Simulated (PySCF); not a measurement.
# C5H3F2N: excited states, part 2 of 2

PySCF 2.14.0. Atoms count from 0.

## (5) Excited states: TDDFT KT2/jun-cc-pV(D+d)Z in ethanol

What the job is given:

```
{"job": {"kind": "states", "xc": "KT2", "basis": "jun-cc-pV(D+d)Z", "tpa": true, "nstates": 2, "nquad": 5, "ntriplets": 0, "solvent": "ethanol", "scf": {"conv": 1e-08}}, "charge": 0, "multiplicity": 1}
C      2.150502     0.193335    -0.599976
C      1.058808     0.352455     0.139045
F      1.110333     1.047227     1.294496
C     -0.267407    -0.162250    -0.163609
F     -0.333620    -0.853658    -1.309834
C     -1.355731     0.012502     0.602560
C     -2.621388    -0.501385     0.276402
N     -3.661139    -0.913673     0.025699
H      2.111001    -0.358890    -1.520202
H      3.090977     0.612994    -0.292617
H     -1.276911     0.574013     1.522072
```

With the program's defaults for keys left out, this is: TDDFT KT2/jun-cc-pV(D+d)Z excited states, vertical, IEF-PCM ethanol (non-equilibrium response), two-photon moments by quadratic response.

What it wrote:

```text
final grid: 106360 points
cycle   1  E = -453.5457174546  dE =  1.235e+00  |g| = 7.865e-01  |ddm| = 5.040e+00
cycle   2  E = -453.0536199626  dE =  4.921e-01  |g| = 1.693e+00  |ddm| = 3.619e+00
cycle   3  E = -453.6478549195  dE = -5.942e-01  |g| = 2.893e-01  |ddm| = 2.500e+00
cycle   4  E = -453.6658965487  dE = -1.804e-02  |g| = 1.225e-01  |ddm| = 4.247e-01
cycle   5  E = -453.6688290076  dE = -2.932e-03  |g| = 3.907e-02  |ddm| = 1.560e-01
cycle   6  E = -453.6691927511  dE = -3.637e-04  |g| = 1.081e-02  |ddm| = 6.198e-02
cycle   7  E = -453.6692178983  dE = -2.515e-05  |g| = 3.681e-03  |ddm| = 1.721e-02
cycle   8  E = -453.6692213285  dE = -3.430e-06  |g| = 8.831e-04  |ddm| = 5.162e-03
cycle   9  E = -453.6692214979  dE = -1.695e-07  |g| = 2.652e-04  |ddm| = 1.288e-03
cycle  10  E = -453.6692215080  dE = -1.003e-08  |g| = 1.380e-04  |ddm| = 4.709e-04
cycle  11  E = -453.6692215124  dE = -4.370e-09  |g| = 5.007e-05  |ddm| = 2.306e-04
converged SCF energy = -453.6692215124

Singlet excitations
state   eV       nm        f     d(h-e)  d(exc)  Lambda  PR(NTO)  |dmu|/D   mu/D   delta(TPA)   sigma/GM   main configurations
  1   4.5925   270.0   0.76947   0.943   3.604   0.820   1.135    1.932    7.856      151.67      1.172   H->L 0.94
  2   5.3267   232.8   0.04872   0.441   3.729   0.798   1.369    1.001    5.052     2212.46     22.998   H-1->L 0.86, H->L+3 0.10
```

Run time: 27 s. Hardware: 1 thread of Arm Neoverse N1, shared host; peak memory 0.65 GiB.

## (6) Excited states: TDDFT CAM-B3LYP/6-31G*

What the job is given:

```
{"job": {"kind": "states", "xc": "CAM-B3LYP", "basis": "6-31G*", "tpa": true, "nstates": 6, "nquad": 5, "ntriplets": 0, "scf": {"diis": false, "max_cycle": 63}}, "charge": 0, "multiplicity": 1}
C      2.150502     0.193335    -0.599976
C      1.277147     0.320631    -0.008759
F      1.110333     1.047227     1.294496
C     -0.267407    -0.162250    -0.163609
F     -0.333620    -0.853658    -1.309834
C     -1.355731     0.012502     0.602560
C     -2.621388    -0.501385     0.276402
N     -3.661139    -0.913673     0.025699
H      2.111001    -0.358890    -1.520202
H      3.090977     0.612994    -0.292617
H     -1.276911     0.574013     1.522072
```

With the program's defaults for keys left out, this is: TDDFT CAM-B3LYP/6-31G* excited states, vertical, gas phase, two-photon moments by quadratic response.

What it wrote:

```text
final grid: 106360 points
cycle   1  E = -446.1661274379  dE =  1.746e+00  |g| = 9.267e-01  |ddm| = 3.966e+00
cycle   2  E = -445.9655863984  dE =  2.005e-01  |g| = 1.409e+00  |ddm| = 2.249e+00
cycle   3  E = -445.4809659932  dE =  4.846e-01  |g| = 2.070e+00  |ddm| = 2.795e+00
cycle   4  E = -440.9972517919  dE =  4.484e+00  |g| = 3.921e+00  |ddm| = 4.621e+00
cycle   5  E = -414.7752015578  dE =  2.622e+01  |g| = 8.019e+00  |ddm| = 3.272e+01
cycle   6  E = -387.3739008126  dE =  2.740e+01  |g| = 1.296e+01  |ddm| = 3.673e+01
cycle   7  E = -261.0366183875  dE =  1.263e+02  |g| = 1.373e+01  |ddm| = 2.582e+01
cycle   8  E = -210.3031669698  dE =  5.073e+01  |g| = 1.618e+01  |ddm| = 3.364e+01
cycle   9  E = -50.6176055524  dE =  1.597e+02  |g| = 1.809e+01  |ddm| = 5.092e+01
cycle  10  E = -198.7510989104  dE = -1.481e+02  |g| = 1.442e+01  |ddm| = 5.206e+01
[... 43 cycles left out ...]
cycle  54  E = -197.0860393066  dE = -1.658e+02  |g| = 1.463e+01  |ddm| = 5.204e+01
cycle  55  E = -31.2858228924  dE =  1.658e+02  |g| = 1.791e+01  |ddm| = 5.204e+01
cycle  56  E = -197.0860393066  dE = -1.658e+02  |g| = 1.463e+01  |ddm| = 5.204e+01
cycle  57  E = -31.2858228924  dE =  1.658e+02  |g| = 1.791e+01  |ddm| = 5.204e+01
cycle  58  E = -197.0860393066  dE = -1.658e+02  |g| = 1.463e+01  |ddm| = 5.204e+01
cycle  59  E = -31.2858228924  dE =  1.658e+02  |g| = 1.791e+01  |ddm| = 5.204e+01
cycle  60  E = -197.0860393066  dE = -1.658e+02  |g| = 1.463e+01  |ddm| = 5.204e+01
cycle  61  E = -31.2858228924  dE =  1.658e+02  |g| = 1.791e+01  |ddm| = 5.204e+01
cycle  62  E = -197.0860393066  dE = -1.658e+02  |g| = 1.463e+01  |ddm| = 5.204e+01
cycle  63  E = -31.2858228924  dE =  1.658e+02  |g| = 1.791e+01  |ddm| = 5.204e+01
SCF not converged, last energy = -31.2858228924
```

Run time: 48 s. Hardware: 1 thread of Arm Neoverse N1, shared host; peak memory 0.59 GiB.

Diagnosis: The SCF swings between two densities 165.80 Eh apart: plain iteration without DIIS overshoots. Besides, a bond was squeezed in this input. Cure: turn DIIS on, and undo the other change. Numbers printed on the way are no properties of the molecule.

## (7) Excited states: TDDFT KT2/def2-SVPD

What the job is given:

```
{"job": {"kind": "states", "xc": "KT2", "basis": "def2-SVPD", "tpa": true, "nstates": 20, "nquad": 5, "ntriplets": 0, "scf": {"aux": "def2-qzvpp-jkfit"}}, "charge": 0, "multiplicity": 1}
C      2.150502     0.193335    -0.599976
C      1.058808     0.352455     0.139045
F      1.110333     1.047227     1.294496
C     -0.267407    -0.162250    -0.163609
F     -0.333620    -0.853658    -1.309834
C     -1.355731     0.012502     0.602560
C     -2.621388    -0.501385     0.276402
N     -3.661139    -0.913673     0.025699
H      2.111001    -0.358890    -1.520202
H      3.090977     0.612994    -0.292617
H     -1.276911     0.574013     1.522072
```

With the program's defaults for keys left out, this is: TDDFT KT2/def2-SVPD excited states, vertical, gas phase, two-photon moments by quadratic response.

What it wrote:

```text
final grid: 106360 points
cycle   1  E = -453.1408172211  dE =  1.172e+00  |g| = 8.167e-01  |ddm| = 6.602e+00
cycle   2  E = -452.4371424826  dE =  7.037e-01  |g| = 1.924e+00  |ddm| = 3.922e+00
cycle   3  E = -453.2348879521  dE = -7.977e-01  |g| = 4.101e-01  |ddm| = 3.270e+00
cycle   4  E = -453.2727384487  dE = -3.785e-02  |g| = 1.433e-01  |ddm| = 6.567e-01
cycle   5  E = -453.2763224544  dE = -3.584e-03  |g| = 6.203e-02  |ddm| = 2.892e-01
cycle   6  E = -453.2772097661  dE = -8.873e-04  |g| = 1.886e-02  |ddm| = 1.536e-01
cycle   7  E = -453.2772914715  dE = -8.171e-05  |g| = 4.679e-03  |ddm| = 3.551e-02
cycle   8  E = -453.2772968045  dE = -5.333e-06  |g| = 1.286e-03  |ddm| = 6.998e-03
cycle   9  E = -453.2772971144  dE = -3.099e-07  |g| = 5.778e-04  |ddm| = 2.803e-03
cycle  10  E = -453.2772971850  dE = -7.064e-08  |g| = 2.525e-04  |ddm| = 1.166e-03
cycle  11  E = -453.2772972031  dE = -1.804e-08  |g| = 1.027e-04  |ddm| = 5.720e-04
cycle  12  E = -453.2772972055  dE = -2.444e-09  |g| = 2.480e-05  |ddm| = 1.721e-04
cycle  13  E = -453.2772972056  dE = -9.607e-11  |g| = 1.364e-05  |ddm| = 7.095e-05
converged SCF energy = -453.2772972056

Singlet excitations
state   eV       nm        f     d(h-e)  d(exc)  Lambda  PR(NTO)  |dmu|/D   mu/D   delta(TPA)   sigma/GM   main configurations
  1   4.8282   256.8   0.68199   0.063   3.602   0.834   1.209    0.135    4.324        4.50      0.038   H->L 0.95
  2   5.2036   238.3   0.00008   2.836   3.928   0.351   1.001    6.742    2.476        0.23      0.002   H-2->L 1.00
  3   5.3102   233.5   0.00164   0.171   3.761   0.792   1.432    0.403    4.648     1228.41     12.690   H-1->L 0.86, H->L+2 0.12
  4   5.7646   215.1   0.00260   3.826   4.600   0.348   1.005    8.838    4.477        7.50      0.091   H-3->L 0.99
  5   6.1445   201.8   0.00000   1.559   3.742   0.451   1.002    3.835    8.154       10.59      0.146   H->L+1 1.00
  6   6.6310   187.0   0.00022   0.749   3.143   0.425   1.021                                            H-5->L 0.99
  7   6.7066   184.9   0.03097   1.977   3.572   0.648   1.219                                            H-4->L 0.91
  8   6.7378   184.0   0.00285   0.642   3.976   0.471   1.009                                            H->L+3 0.99
  9   6.9132   179.3   0.00004   0.202   3.567   0.479   1.013                                            H->L+4 0.99
 10   7.3523   168.6   0.00574   0.856   3.292   0.753   1.625                                            H->L+2 0.72, H-2->L+1 0.08
 11   7.4255   167.0   0.00007   1.826   4.038   0.410   1.175                                            H-1->L+1 0.92, H->L+5 0.08
 12   7.4534   166.3   0.01657   0.835   4.485   0.387   1.182                                            H->L+5 0.92
 13   7.6692   161.7   0.00000   1.617   3.452   0.452   1.013                                            H-6->L 0.95
 14   7.8869   157.2   0.00006   1.148   3.329   0.408   1.031                                            H-7->L 0.95
 15   8.0515   154.0   0.01247   0.250   3.800   0.485   1.020                                            H-1->L+3 0.97
 16   8.0923   153.2   0.00049   0.800   4.265   0.372   1.027                                            H->L+6 0.99
 17   8.2340   150.6   0.00001   0.016   3.445   0.539   1.119                                            H-1->L+4 0.92
 18   8.2654   150.0   0.03678   2.736   4.307   0.598   1.171                                            H-2->L+1 0.48, H-2->L+3 0.29, H-2->L+4 0.14
 19   8.2813   149.7   0.00007   3.157   4.253   0.346   1.079                                            H-2->L+2 0.96
 20   8.4762   146.3   0.00380   0.089   4.331   0.442   1.035                                            H->L+7 0.98
```

Run time: 66 s. Hardware: 1 thread of Arm Neoverse N1, shared host; peak memory 0.62 GiB.

## (8) What came out

The summary covers parts 1 to 2.

```
                                                                  quantity                               value
potential on the surface of density 0.002 e/bohr³, 1st and 99th percentile                  -1.72 V and 1.54 V
                                                                      runs  1 failed, 0 ended on unsound input
```

In words: At CAM-B3LYP/def2-SVPD, counted by nearest atom on the grid, the HOMO lies on C0, C5 about 22 % each; N7 15 %, the LUMO on C0, C3, C5 about 18 % each; N7 11 %.
